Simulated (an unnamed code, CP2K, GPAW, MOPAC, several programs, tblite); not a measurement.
**What cheap methods get right for CsCaBr3**

Aim: run CsCaBr3 through methods of unlike cost and see what each gets, and at what price.

Computed with MOPAC, tblite, CP2K, the unnamed code, GPAW (versions at each run) (no spin polarisation, static lattice; gaps from single points on the cell relaxed beforehand with r²SCAN, unless a step's input says otherwise).

4 further runs of the same task are left out: 4 set aside as unsound or not needed.

## Step 1: The starting structure

It takes space group Pm-3m (No. 221, cubic). Conventional cell: a = 5.707 Å, b = 5.707 Å, c = 5.707 Å, α = 90.00°, β = 90.00°, γ = 90.00°. Cs (site symmetry m-3m) is surrounded by 12 Br at 4.04 Å. Ca (site symmetry m-3m) has 6 Br at 2.85 Å in its first shell of neighbours. Br (site symmetry 4/mmm) has 2 Ca at 2.85 Å and 4 Cs at 4.04 Å in its first shell of neighbours.

Coordinates:

```cif
data_structure
_symmetry_space_group_name_H-M 'Pm-3m'
_symmetry_Int_Tables_number 221
_cell_length_a 5.7066
_cell_length_b 5.7066
_cell_length_c 5.7066
_cell_angle_alpha 90.000
_cell_angle_beta 90.000
_cell_angle_gamma 90.000
_cell_volume 185.83
loop_
_atom_site_label
_atom_site_type_symbol
_atom_site_symmetry_multiplicity
_atom_site_Wyckoff_symbol
_atom_site_fract_x
_atom_site_fract_y
_atom_site_fract_z
_atom_site_occupancy
Cs1 Cs 1 a 0.00000 0.00000 0.00000 1
Ca1 Ca 1 b 0.50000 0.50000 0.50000 1
Br1 Br 3 c 0.50000 0.50000 0.00000 1
```

The structure type (cubic perovskite) is imposed and need not be the compound's stable one.

**Question.** The methods are PM6, PM7, GFN1-xTB (tblite), GFN2-xTB (tblite), PBE/DZVP, PBE/SZV, coarse PBE, GLLB-SC, PBE, r2SCAN. What gap does r2SCAN give on this cell, and which other methods (full PBE left aside) come nearest to r2SCAN and farthest in gap, volume and bulk modulus?

| quantity | value |
| --- | --- |
| r2SCAN | gap 5.20 eV, 37.17 Å³/atom, B₀ 22 GPa |
| gap: nearest and farthest of the other methods | GFN2-xTB (tblite) (-0.27 eV), GLLB-SC (+2.90 eV) |
| volume: nearest and farthest of the other methods | PBE/DZVP (+3.7 %), PM7 (-8.0 %) |
| bulk modulus: nearest and farthest of the other methods | PBE/DZVP (-12 %), PM7 (+81 %) |

In words: For the gap, of the 7 methods compared (full PBE left aside), GFN2-xTB (tblite) comes nearest to r2SCAN and GLLB-SC is farthest. For the volume, of the 3 methods compared (full PBE left aside), PBE/DZVP comes nearest to r2SCAN and PM7 is farthest. For the bulk modulus, of the 3 methods compared (full PBE left aside), PBE/DZVP comes nearest to r2SCAN and PM7 is farthest. A minimal basis or a coarse cutoff and mesh shifts results by its own error, so closeness to r2SCAN can be chance. Cluster runs see only the k-points that fold onto the zone centre, so their gaps can miss the band edges. GLLB-SC is compared with its derivative discontinuity added. GFN1-xTB (tblite) ended in an unphysical state and is left out of the comparison. No volume is given for PM6, PBE/SZV, coarse PBE, which can hide a larger miss. CPU times: 1.1 s (coarse PBE); r2SCAN (9.5 s). r2SCAN is a yardstick, not the truth: it usually gives gaps below the measured ones. Spin-orbit coupling is left out throughout.

Hardware for the timed runs behind this: 1 to 2 threads of Arm Neoverse V2. The hosts were shared, and the unnamed code was a development build.
